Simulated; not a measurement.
# MgNiTe2: one candidate of a structure search

The task: take a trial cell of MgNiTe2 to zero force and stress.

Method: DFT PBE, scalar-relativistic, plane waves, PAW.

### Step 1. The structure to begin with

Symmetry: P-3m1, No. 164, trigonal system. Conventional cell: a = 4.375 Å, b = 4.375 Å, c = 5.803 Å, α = 90.00°, β = 90.00°, γ = 120.00°. Mg (site symmetry -3m) has 2 Ni at 2.90 Å and 6 Te at 2.91 Å as nearest neighbours. Around Ni (site symmetry -3m) lie 2 Mg at 2.90 Å and 6 Te at 2.91 Å. Te (site symmetry 3m) is surrounded by 3 Mg at 2.91 Å and 3 Ni at 2.91 Å.

Structure file:

```
Mg Ni Te
1.0
     4.37461    0.00000    0.00000
    -2.18730    3.78852    0.00000
     0.00000    0.00000    5.80333
Mg Ni Te
1 1 2
Cartesian
  0.0000 0.0000 0.0000
  0.0000 0.0000 2.9017
  0.0000 2.5257 1.4508
  2.1873 1.2628 4.3525
```

The start is an ordering of an alloy on its end members' structure types: elements ordered on the sites of the NiTe type, Ni/Mg on Ni (P-3m1, No. 164).

### Step 2. The guess as it stands, on a coarse mesh

The input, input.yaml:

```yaml
crystal:
  lattice:
    - [4.3746079, 0.0, 0.0]
    - [-2.18730395, 3.78852157, 0.0]
    - [0.0, 0.0, 5.8033254]
  atoms:
    - { symbol: Mg, position: [0.0, 0.0, 0.0] }
    - { symbol: Ni, position: [0.0, 0.0, 0.5], spin: 2.0 }
    - { symbol: Te, position: [0.33333333, 0.66666667, 0.25] }
    - { symbol: Te, position: [0.66666667, 0.33333333, 0.75] }
basis:
  ecutwfc: 420
kpoints:
  mp_grid: { grid: [6, 6, 4] }
hamiltonian:
  xc: pbe
scf:
  occupations: { method: gaussian, width: 0.1 }
  lower_state_search: "off"
output:
  forces: true
  stress: true
  eigenvalues: true
  populations: true
magnetization:
  spin_polarized: true
```

Command:

```sh
> dft run input.yaml --threads 1 --pin off --max-ram 2560MiB --backend cpu --events-out ev --progress --plain --runs-dir out
```

The log of the run:

```text
[... 52 lines left out ...]
SCF 1 converged in 19 iterations: F = -21724.443410 eV  dr2 = 2.41e-9
SCF converged after 19 iterations
Magnetization: 0.3267 μB (30.1634 up, 29.8366 down)
Absolute magnetization: 0.3482 μB (∫|ρ↑−ρ↓|, with the PAW one-centre terms)
Spin contamination: 0.0071 ħ² per cell (⟨S²⟩ above its minimum at these occupations)
Per-site moments (μB) at R_I (Å): [(0.0044324935120706585, 1.1969358637500003), (0.26151341944919476, 1.1969358637500003), (0.01907850124862875, 1.2014997305957908), (0.019078501248628862, 1.2014997305957908)]
Free energy (F): -21724.443410 eV
Harris-Foulkes:  -21724.443410 eV  (|F-HF|=1.59e-9)
Internal energy: -21724.428409 eV  (E = F + TS)
E sigma→0 (E₀):  -21724.435910 eV
Entropy (-TS):   -0.015001 eV (-3.750 meV/atom)
Fermi energy:    9.650132 eV
--- Per-component energies (eV) ---
  E_band       = -1240.776812
  E_kinetic    = 718.223353
  E_local      = -8636.873462  (includes V_loc(G=0)·N_el)
  E_nonlocal   = 121.636940
  E_hartree    = 4119.848675
  E_xc         = -359.672917
  E_vxc        = -351.462917  (∫ρ·V_xc dr)
  E_paw        = -11257.035298  (= ΣΔE_a)
  E_vpaw       = -1331.999641  (= ΣTr[D̂ρ^β])
  E_aug_tail   = 0.000167  (compensation charges beyond the density's cutoff)
  E_ewald      = -6430.555868
  E_smearing   = -0.015001  (= −TS)
  E_closure    = 0.000000  (closes the sum)
  Σ components = -21724.443410   (vs F -21724.443410, Δ=0.00e0)
--- Forces (eV/Å), atoms counted from 1 ---
  atom   1  Mg    -0.00000000     0.00000000     0.00000000
  atom   2  Ni     0.00000000     0.00000000     0.00000000
  atom   3  Te     0.00000000    -0.00000000     1.03279656
  atom   4  Te    -0.00000000     0.00000000    -1.03279656
  max |Σ_I F_I| component: 2.22e-16 eV/Å
--- Stress (GPa, compression-positive) ---
       -3.775665       0.000000       0.000000
        0.000000      -3.775665      -0.000000
       -0.000000      -0.000000      -2.795614
  P = ⅓ Tr σ = -3.4490 GPa (-34.490 kbar)
--- Band table (eV; the first three rows and the last of 48) ---
  k-point 0 ↑: bands = ["-93.1060", "-66.5245", "-53.5347", "-53.5235", "-53.5235", "-33.2854", "-33.2854", "-33.2665", "-27.2002", "-27.2002", "-27.1973", "-27.1973", "-27.1928", "-27.1928", "-27.1907", "-27.1899", "-27.1891", "-27.1891", "-2.7858", "-0.8711", "4.5000", "6.8235", "6.8235", "8.2048", "8.3066", "8.3066", "8.5313", "8.5313", "9.4453", "9.4453", "10.2863", "11.0392", "11.5214", "14.2821", "14.2821", "16.1159", "16.1159", "16.3894"]
  k-point 1 ↑: bands = ["-93.1060", "-66.5245", "-53.5347", "-53.5235", "-53.5235", "-33.2854", "-33.2854", "-33.2665", "-27.2003", "-27.2003", "-27.1969", "-27.1969", "-27.1931", "-27.1931", "-27.1906", "-27.1900", "-27.1891", "-27.1891", "-2.5842", "-1.2737", "5.2251", "6.8981", "6.8981", "8.1928", "8.2434", "8.2434", "8.3957", "8.3957", "8.8894", "9.6593", "9.6593", "11.5833", "12.0164", "13.9215", "13.9215", "14.6766", "14.6766", "15.8909"]
  k-point 2 ↑: bands = ["-93.1060", "-66.5245", "-53.5347", "-53.5235", "-53.5235", "-33.2854", "-33.2854", "-33.2665", "-27.2003", "-27.2003", "-27.1966", "-27.1966", "-27.1933", "-27.1933", "-27.1903", "-27.1903", "-27.1891", "-27.1891", "-2.0828", "-1.9501", "6.7628", "6.9853", "6.9853", "6.9862", "8.1556", "8.1556", "8.2985", "8.2985", "8.3170", "9.8606", "9.8606", "11.7981", "12.4522", "13.6872", "13.6872", "14.0291", "14.0291", "15.5319"]
  k-point 23 ↓: bands = ["-92.7940", "-66.5236", "-53.2426", "-53.2128", "-53.2128", "-33.2842", "-33.2842", "-33.2664", "-27.1943", "-27.1940", "-27.1940", "-27.1932", "-27.1879", "-27.1879", "-27.1878", "-27.1862", "-27.1846", "-27.1846", "-1.2538", "-1.2538", "5.0245", "5.0610", "5.1001", "5.1001", "7.9776", "7.9776", "8.4188", "8.7025", "8.7025", "10.3994", "10.3994", "14.0008", "14.2449", "14.2720", "14.2720", "15.0769", "16.2298", "16.6497"]
--- Löwdin populations: 4 sites ---
  site symbol       q [e]    m [muB]
     0     Mg      8.6924    -0.0013
     1     Ni     17.6124     0.2533
     2     Te     16.6152     0.0366
     3     Te     16.6152     0.0366
  spilling = 0.007745 (of n_electrons = 60.000000)
```

Wall time 40 s (1 thread of Intel Xeon at 2.50GHz (Skylake/Cascade Lake), shared host); peak memory 0.47 GiB.

Site by site:

```
atom  moment in the atom's sphere (μB)  Löwdin electrons
 Mg1                              0.00              8.69
 Ni2                              0.26             17.61
 Te3                              0.02             16.62
 Te4                              0.02             16.62
```

The Löwdin counts miss 0.46 of the 60 electrons, which the atomic orbitals do not span, so they are no charges.

The probe gives pressure -3.4 GPa, largest force 1.03 eV/Å, gap on this mesh none (metal). A cheap, loose relaxation comes first.

### Step 3. A loose first relaxation

Edit input.yaml of step 2 so:

```diff
@@ -26 +26,6 @@
   spin_polarized: true
+relax:
+  adjacent_minimum: "off"
+  f_tol: 0.04
+  max_steps: 70
+  cell: { stress_tol: 0.4 }
```

Command:

```sh
> dft run input.yaml --threads 1 --pin off --max-ram 2560MiB --backend cpu --events-out ev --progress --plain --runs-dir out
```

The log of the run:

```text
Warning: RAYON_NUM_THREADS=1 ignored (pool sized by the plan → 1); use --threads N
Engine: dft, x86_64-unknown-linux-gnu
Pseudopotentials: kind: paw
Pseudopotential: Mg, paw, valence charge 10, recommended cutoff 420 eV (normal), Mg.paw
Pseudopotential: Ni, paw, valence charge 18, recommended cutoff 420 eV (normal), Ni.paw
Pseudopotential: Te, paw, valence charge 16, recommended cutoff 420 eV (normal), Te.paw
Functional definition: PBE
  parameter kappa = 0.804
  parameter beta = 0.06672455060314922
  exchange = pbe_x(kappa = kappa, mu = beta*pi^2/3)
  correlation = pbe_c(beta = beta)
Crystal: 4 atoms, lattice volume = 96.180 Å³
Basis set: ecut = 420 eV, 1885 PW (Γ), exchange–correlation on 60×60×80 points (8 copies of the dense FFT grid, shifted against one another)
Bands: 38, of which v1, the nominal top of the filled ones, is band 30 counted from 1 (29 counted from 0)
Symmetry: 12 space group operations
Space group: P-3m1 (ITA 164), of the structure as read, at distance tolerance 4.6e-5 Å
Magnetic group: BNS 164.85 (UNI 1315), of the structure as read, at distance tolerance 4.6e-5 Å
k-points: 24 of 144
Non-local potential: Mg, projectors of the file, l = 0: 3, l = 1: 2, l = 2: 1
Non-local potential: Ni, projectors of the file, l = 0: 3, l = 1: 2, l = 2: 3, l = 3: 1
Non-local potential: Te, projectors of the file, l = 0: 2, l = 1: 2, l = 2: 2, l = 3: 2
PAW form: soft (Blöchl's): semilocal exchange-correlation on the pseudo side does not see the compensation charge
PAW one-centre angular grid: Mg, 110 points (default); XC on 64 Gauss nodes
PAW one-centre angular grid: Ni, 590 points (default); XC on 64 Gauss nodes
PAW one-centre angular grid: Te, 590 points (default); XC on 64 Gauss nodes
Initial density: superposition of atomic densities (chi_scale 0.1, normalization cell, long waves kept (reshape's long-wave potential 0.02 eV rms))
Starting moments: Σ|m| = 2 μB on 1 of 4 sites
Initial wavefunctions: pseudopotential atomic-orbital guess
Functional: x = pbe(κ = 0.804, μ = 0.2195149727645171), c = pbe(β = 0.06672455060314922)
SCF iter   1: F=—  HF=-21724.850354 eV  |F-HF|=—  |Δ(HF+E_count)|=         —  Δρ=1.24e-1 (↑2.74e-2 ↓1.24e-1)  dr2=9.49e0  dr2_m=4.83e0  M=0.401 μB ∫|m|=0.512 μB  β_m=0.30  ethr=3.10e-3  ⟨swp⟩=8.0  Hψ=7765  notcnv=0  defer=5
preconditioner: auto → Kerker (q_TF=auto, 2.522 Å⁻¹)  [metal: Δε(μ)=0.000 eV  Ē_g=8.614 eV  σ=0.100 eV  W_gap=0.00  n_scr=22 (ndim 8)  ℏωp=18.5 eV  f_vac=0.003  D(μ)=1.65/eV (n_scr^D=8)]
spin=Collinear: Kerker preconditioning applied to the charge; magnetization (m = ρ↑ − ρ↓) channel mixes plain (no charge-response kernel on spin).
SCF iter   2: F=—  HF=-21724.668759 eV  |F-HF|=—  |Δ(HF+E_count)|=   1.82e-1  Δρ=6.14e-2 (↑6.14e-2 ↓3.74e-2)  dr2=5.64e0  dr2_m=4.01e-1  M=1.827 μB ∫|m|=1.909 μB  β_m=0.30  ethr=3.10e-3  ⟨swp⟩=3.2  Hψ=4061  notcnv=0  defer=101
SCF iter   3: F=—  HF=-21724.226426 eV  |F-HF|=—  |Δ(HF+E_count)|=   4.42e-1  Δρ=6.18e-2 (↑4.18e-2 ↓6.18e-2)  dr2=7.29e-1  dr2_m=2.31e0  M=1.038 μB ∫|m|=1.146 μB  β_m=0.30  ethr=3.10e-3  ⟨swp⟩=2.0  Hψ=2830  notcnv=0  defer=110
Mixer restart at iter 3: flushing history
spin-set hold released at iteration 3 (the charge has settled, or the pull on large starting moments outlasts its swing): the magnetisation degrees of freedom join the quasi-Newton model from the next iteration; the mixer history was flushed
SCF iter   4: F=—  HF=-21724.322316 eV  |F-HF|=—  |Δ(HF+E_count)|=   9.59e-2  Δρ=3.52e-2 (↑3.52e-2 ↓2.79e-2)  dr2=1.68e-1  dr2_m=8.21e-1  M=1.204 μB ∫|m|=1.295 μB  β_m=0.48  ethr=1.21e-3  ⟨swp⟩=2.0  Hψ=2418  notcnv=0  defer=108
SCF iter   5: F=—  HF=-21724.810603 eV  |F-HF|=—  |Δ(HF+E_count)|=   4.88e-1  Δρ=8.04e-2 (↑6.60e-3 ↓8.04e-2)  dr2=5.42e0  dr2_m=1.41e0  M=0.537 μB ∫|m|=0.654 μB  β_m=0.21  ethr=2.79e-4  ⟨swp⟩=2.5  Hψ=3640  notcnv=0  defer=108  recentre
SCF iter   6: F=—  HF=-21724.406250 eV  |F-HF|=—  |Δ(HF+E_count)|=   4.04e-1  Δρ=1.90e-2 (↑1.90e-2 ↓1.34e-2)  dr2=5.75e-2  dr2_m=2.18e-1  M=1.057 μB ∫|m|=1.138 μB  β_m=0.54  ethr=2.79e-4  ⟨swp⟩=2.6  Hψ=3841  notcnv=0  defer=102
SCF iter   7: F=—  HF=-21724.432597 eV  |F-HF|=—  |Δ(HF+E_count)|=   2.63e-2  Δρ=2.91e-3 (↑2.91e-3 ↓1.99e-3)  dr2=7.77e-3  dr2_m=2.74e-3  M=0.858 μB ∫|m|=0.919 μB  β_m=0.77  ethr=9.59e-5  ⟨swp⟩=2.0  Hψ=3179  notcnv=0  defer=105
SCF iter   8: F=—  HF=-21724.439709 eV  |F-HF|=—  |Δ(HF+E_count)|=   7.11e-3  Δρ=1.06e-3 (↑8.41e-4 ↓1.06e-3)  dr2=6.34e-4  dr2_m=5.50e-4  M=0.697 μB ∫|m|=0.742 μB  β_m=0.88  ethr=1.30e-5  ⟨swp⟩=2.0  Hψ=2732  notcnv=0  defer=105
SCF iter   9: F=—  HF=-21724.442516 eV  |F-HF|=—  |Δ(HF+E_count)|=   2.81e-3  Δρ=4.35e-3 (↑6.30e-4 ↓4.35e-3)  dr2=1.82e-2  dr2_m=3.63e-3  M=0.617 μB ∫|m|=0.659 μB  β_m=0.88  ethr=1.06e-6  ⟨swp⟩=2.0  Hψ=3182  notcnv=0  defer=105
SCF iter  10: F=—  HF=-21724.442019 eV  |F-HF|=—  |Δ(HF+E_count)|=   4.97e-4  Δρ=9.61e-4 (↑9.18e-4 ↓9.61e-4)  dr2=2.54e-5  dr2_m=7.71e-4  M=0.593 μB ∫|m|=0.632 μB  β_m=0.88  ethr=1.06e-6  ⟨swp⟩=2.1  Hψ=3146  notcnv=0  defer=105
SCF iter  11: F=—  HF=-21724.442628 eV  |F-HF|=—  |Δ(HF+E_count)|=   6.09e-4  Δρ=1.05e-3 (↑1.05e-3 ↓1.85e-4)  dr2=1.30e-3  dr2_m=1.87e-4  M=0.550 μB ∫|m|=0.584 μB  β_m=0.88  ethr=4.23e-8  ⟨swp⟩=2.8  Hψ=3500  notcnv=0  defer=105
SCF iter  12: F=—  HF=-21724.443268 eV  |F-HF|=—  |Δ(HF+E_count)|=   6.40e-4  Δρ=3.45e-4 (↑3.45e-4 ↓2.70e-4)  dr2=4.63e-4  dr2_m=5.32e-6  M=0.389 μB ∫|m|=0.414 μB  β_m=0.94  ethr=4.23e-8  ⟨swp⟩=3.4  Hψ=3842  notcnv=0  defer=105
SCF iter  13: F=—  HF=-21724.443373 eV  |F-HF|=—  |Δ(HF+E_count)|=   1.05e-4  Δρ=1.26e-4 (↑1.26e-4 ↓8.95e-5)  dr2=5.01e-5  dr2_m=3.05e-6  M=0.294 μB ∫|m|=0.312 μB  β_m=0.97  ethr=4.23e-8  ⟨swp⟩=3.1  Hψ=3836  notcnv=0  defer=99
SCF iter  14: F=—  HF=-21724.443414 eV  |F-HF|=—  |Δ(HF+E_count)|=   4.12e-5  Δρ=2.11e-4 (↑2.11e-4 ↓2.08e-4)  dr2=1.63e-4  dr2_m=1.90e-7  M=0.308 μB ∫|m|=0.328 μB  β_m=0.97  ethr=4.23e-8  ⟨swp⟩=2.1  Hψ=2968  notcnv=0  defer=99
SCF iter  15: F=—  HF=-21724.443411 eV  |F-HF|=—  |Δ(HF+E_count)|=   2.96e-6  Δρ=1.34e-4 (↑6.41e-5 ↓1.34e-4)  dr2=3.66e-5  dr2_m=1.37e-6  M=0.335 μB ∫|m|=0.357 μB  β_m=0.85  ethr=4.23e-8  ⟨swp⟩=2.1  Hψ=3191  notcnv=0  defer=99
SCF iter  16: F=—  HF=-21724.443407 eV  |F-HF|=—  |Δ(HF+E_count)|=   3.74e-6  Δρ=5.14e-5 (↑5.14e-5 ↓9.56e-6)  dr2=2.91e-6  dr2_m=4.25e-7  M=0.341 μB ∫|m|=0.363 μB  β_m=0.93  ethr=4.23e-8  ⟨swp⟩=1.5  Hψ=1901  notcnv=0  defer=99
SCF iter  17: F=—  HF=-21724.443410 eV  |F-HF|=—  |Δ(HF+E_count)|=   2.34e-6  Δρ=2.31e-5 (↑2.31e-5 ↓6.81e-6)  dr2=8.64e-7  dr2_m=7.13e-8  M=0.332 μB ∫|m|=0.353 μB  β_m=0.96  ethr=4.86e-9  ⟨swp⟩=2.1  Hψ=3200  notcnv=0  defer=99
SCF iter  18: F=—  HF=-21724.443410 eV  |F-HF|=—  |Δ(HF+E_count)|=   2.23e-7  Δρ=9.56e-6 (↑9.56e-6 ↓2.11e-6)  dr2=1.26e-7  dr2_m=1.44e-8  M=0.329 μB ∫|m|=0.350 μB  β_m=0.98  ethr=1.44e-9  ⟨swp⟩=2.0  Hψ=2622  notcnv=0  defer=99
SCF iter  19: F=-21724.443410 eV  HF=-21724.443410 eV  |F-HF|=1.58e-9  |Δ(HF+E_count)|=   5.75e-8  Δρ=8.75e-7 (↑8.75e-7 ↓4.70e-7)  dr2=2.40e-9  dr2_m=1.71e-10  M=0.327 μB ∫|m|=0.348 μB  ethr=1.67e-10  ⟨swp⟩=11.2  Hψ=8483  notcnv=0
SCF 1 converged in 19 iterations: F = -21724.443410 eV  dr2 = 2.40e-9
relax step   1: F+E_penalty+E_count = -21724.44341006 eV  Δ(F+E_penalty+E_count) = +0.000e0 eV  max|allowed force component| = 1.033e0 eV/Å  Δτ_max = 0.0000 Å  P = -3.449 GPa  Ω = 96.180 Å³  (19 SCF iters, dr2 threshold 1.00e-7 eV, accepted)
[... 23 lines left out ...]
relax step   2: F+E_penalty+E_count = -21724.70549412 eV  Δ(F+E_penalty+E_count) = -2.621e-1 eV  max|allowed force component| = 1.355e-1 eV/Å  Δτ_max = 0.1950 Å  P = -0.975 GPa  Ω = 91.559 Å³  energy of the carried Pulay correction = +7.562e-4 eV  (12 SCF iters, dr2 threshold 4.00e-7 eV, accepted)
[... 23 lines left out ...]
relax step   3: F+E_penalty+E_count = -21724.73537218 eV  Δ(F+E_penalty+E_count) = -2.988e-2 eV  max|allowed force component| = 6.832e-2 eV/Å  Δτ_max = 0.0101 Å  P = -0.058 GPa  Ω = 90.160 Å³  energy of the carried Pulay correction = +9.927e-4 eV  (12 SCF iters, dr2 threshold 4.00e-7 eV, accepted)
[... 17 lines left out ...]
relax step   4: F+E_penalty+E_count = -21724.76728025 eV  Δ(F+E_penalty+E_count) = -3.191e-2 eV  max|allowed force component| = 8.872e-2 eV/Å  Δτ_max = 0.0057 Å  P = +0.257 GPa  Ω = 89.687 Å³  energy of the carried Pulay correction = +1.073e-3 eV  (9 SCF iters, dr2 threshold 4.00e-7 eV, accepted)
[... 25 lines left out ...]
relax step   5: F+E_penalty+E_count = -21724.77323988 eV  Δ(F+E_penalty+E_count) = -5.960e-3 eV  max|allowed force component| = 2.264e-2 eV/Å  Δτ_max = 0.0254 Å  P = +0.326 GPa  Ω = 89.799 Å³  energy of the carried Pulay correction = +1.054e-3 eV  (13 SCF iters, dr2 threshold 4.00e-7 eV, accepted)
[... 14 lines left out ...]
relax step   6: F+E_penalty+E_count = -21724.77213567 eV  Δ(F+E_penalty+E_count) = +1.104e-3 eV  max|allowed force component| = 2.267e-2 eV/Å  Δτ_max = 0.0000 Å  P = +0.335 GPa  Ω = 89.799 Å³  stress off target by 3.43e-1 GPa  SCF on the basis re-selected at this cell (its energy is not comparable with the rows above)  (7 SCF iters)
basis re-selected at this cell: Δ(F+E_penalty+E_count) = +1.104e-3 eV, ΔP = +0.009 GPa vs the last step (what re-selecting the basis moved, of the pressure what is left beyond the Pulay correction that the steps carried, after the strain that the cell walked since its last selection, with what the two solves' SCF thresholds leave and, on support functions, any second-order correction that the steps lacked; it is no measure of the basis error at this ecutwfc). The dense FFT grid was sized anew with the basis: this SCF ran on 30×30×45 points, the steps before it on 30×30×40, so part of this shift can come from that change (see relax.cell in the input reference). This SCF's stress stands 3.43e-1 GPa from its target on what of the cell is left free (relax.cell.stress_tol is 4.00e-1 GPa) and its largest allowed force component is 2.27e-2 eV/Å (relax.f_tol is 4.00e-2 eV/Å): within both
SCF converged after 7 iterations
Magnetization: -0.0000 μB (30.0000 up, 30.0000 down)
Absolute magnetization: 0.0000 μB (∫|ρ↑−ρ↓|, with the PAW one-centre terms)
Spin contamination: 0.0000 ħ² per cell (⟨S²⟩ above its minimum at these occupations)
Per-site moments (μB) at R_I (Å): [(-8.751796553122581e-7, 1.2171036111218516), (-1.4253804732740139e-5, 1.1174868385523329), (-1.4406611572045348e-6, 1.117486838552333), (-1.4406611568847043e-6, 1.1174868385523329)]
Free energy (F): -21724.772136 eV
Harris-Foulkes:  -21724.772136 eV  (|F-HF|=3.43e-9)
Internal energy: -21724.756549 eV  (E = F + TS)
E sigma→0 (E₀):  -21724.764342 eV
Entropy (-TS):   -0.015587 eV (-3.897 meV/atom)
Fermi energy:    10.869235 eV
--- Per-component energies (eV) ---
  E_band       = -1186.383340
  E_kinetic    = 721.884057
  E_local      = -8747.331253  (includes V_loc(G=0)·N_el)
  E_nonlocal   = 119.045771
  E_hartree    = 4201.595532
  E_xc         = -362.058498
  E_vxc        = -354.761355  (∫ρ·V_xc dr)
  E_paw        = -11255.151467  (= ΣΔE_a)
  E_vpaw       = -1328.412432  (= ΣTr[D̂ρ^β])
  E_aug_tail   = 0.000183  (compensation charges beyond the density's cutoff)
  E_ewald      = -6402.740874
  E_smearing   = -0.015587  (= −TS)
  E_closure    = -0.000000  (closes the sum)
  Σ components = -21724.772136   (vs F -21724.772136, Δ=0.00e0)
--- Forces (eV/Å), atoms counted from 1 ---
  atom   1  Mg     0.00000000     0.00000000     0.00000000
  atom   2  Ni     0.00000000     0.00000000     0.00000000
  atom   3  Te     0.00000000    -0.00000000    -0.02266811
  atom   4  Te     0.00000000     0.00000000     0.02266811
  max |Σ_I F_I| component: 3.47e-18 eV/Å
--- Stress (GPa, compression-positive) ---
        0.342549      -0.000000       0.000000
       -0.000000       0.342549      -0.000000
        0.000000      -0.000000       0.320366
  P = ⅓ Tr σ = 0.3352 GPa (3.352 kbar)
--- Band table (eV; the first three rows and the last of 48) ---
  k-point 0 ↑: bands = ["-92.1039", "-65.6634", "-52.5447", "-52.5447", "-52.4880", "-32.4221", "-32.4221", "-32.4084", "-26.1690", "-26.1690", "-26.1629", "-26.1629", "-26.1605", "-26.1605", "-26.1573", "-26.1573", "-26.1569", "-26.1558", "-2.2090", "-0.2368", "4.7690", "7.6504", "7.6504", "9.1780", "9.1780", "9.3372", "10.0902", "10.0902", "10.8834", "11.3163", "11.3163", "13.0768", "13.5598", "15.9018", "15.9018", "16.7998", "17.4746", "17.4746"]
[... 3 lines left out ...]
--- Relaxed structure (5 steps of the walk, 5 accepted, 1 SCFs on fresh bases) ---
  F+E_penalty+E_count = -21724.77213567 eV   max|allowed force component| = 2.267e-2 eV/Å   (the final SCF, on the basis selected at the relaxed cell)
  cell:  # Å, volume = 89.7995 Å³
    - [4.080930721133227, 0.0, 4.9036531540960545e-34]
    - [-2.0404653605666137, 3.5341896755857234, 8.695729955288512e-34]
    - [0.0, 2.9273189743345348e-33, 6.226222347450596]
  atoms:
    - { symbol: Mg, position: [-7.690221266892598e-35, 2.118163497335006e-36, -2.0590230357872116e-84] }
    - { symbol: Ni, position: [2.0125921805249948e-33, -2.3299798470685294e-35, 0.5] }
    - { symbol: Te, position: [0.3333333333333333, 0.6666666666666666, 0.28525705345835617] }
    - { symbol: Te, position: [0.6666666666666666, 0.3333333333333333, 0.7147429465416438] }
--- Löwdin populations: 4 sites ---
  site symbol       q [e]    m [muB]
     0     Mg      8.7115    -0.0000
     1     Ni     17.5962    -0.0000
     2     Te     16.5894    -0.0000
     3     Te     16.5894    -0.0000
  spilling = 0.008561 (of n_electrons = 60.000000)
```

Run time: 3.2 min. Hardware: 1 thread of Intel Xeon at 2.50GHz (Skylake/Cascade Lake), shared host; peak memory 0.5 GiB.

The steps of the relaxation:

| step | energy from step 1 (eV/cell) | largest force component (eV/Å) | pressure (GPa) | volume (Å³) |
| --- | --- | --- | --- | --- |
| 1 | 0.0000 | 1.0328 | -3.45 | 96.18 |
| 2 | -0.2621 | 0.1355 | -0.97 | 91.56 |
| 3 | -0.2920 | 0.0683 | -0.06 | 90.16 |
| 4 | -0.3239 | 0.0887 | 0.26 | 89.69 |
| 5 | -0.3298 | 0.0226 | 0.33 | 89.80 |
| 6 | -0.3287 | 0.0227 | 0.34 | 89.80 |

Step 1 is the start. Step 6 repeats the geometry before it on a plane-wave basis chosen anew for that cell, so its energy need not be comparable with the rows above.

|  | before | after | change |
| --- | --- | --- | --- |
| a (Å) | 4.375 | 4.081 | -6.7 % |
| b (Å) | 4.375 | 4.081 | -6.7 % |
| c (Å) | 5.803 | 6.226 | +7.3 % |
| volume (Å³/atom) | 24.05 | 22.45 | -6.6 % |
| shortest distance (Å) | 2.902 | 2.709 | -6.6 % |
| space group (0.01 Å) | P-3m1 | P-3m1 | same |

Forces and stress were held to the start's 12 operations: a distortion of lower symmetry was not tested.

Site by site:

```
atom  Löwdin electrons
 Mg1              8.71
 Ni2             17.60
 Te3             16.59
 Te4             16.59
```

The Löwdin counts miss 0.51 of the 60 electrons, which the atomic orbitals do not span, so they are no charges.

(Continued in part 2 of 2.)
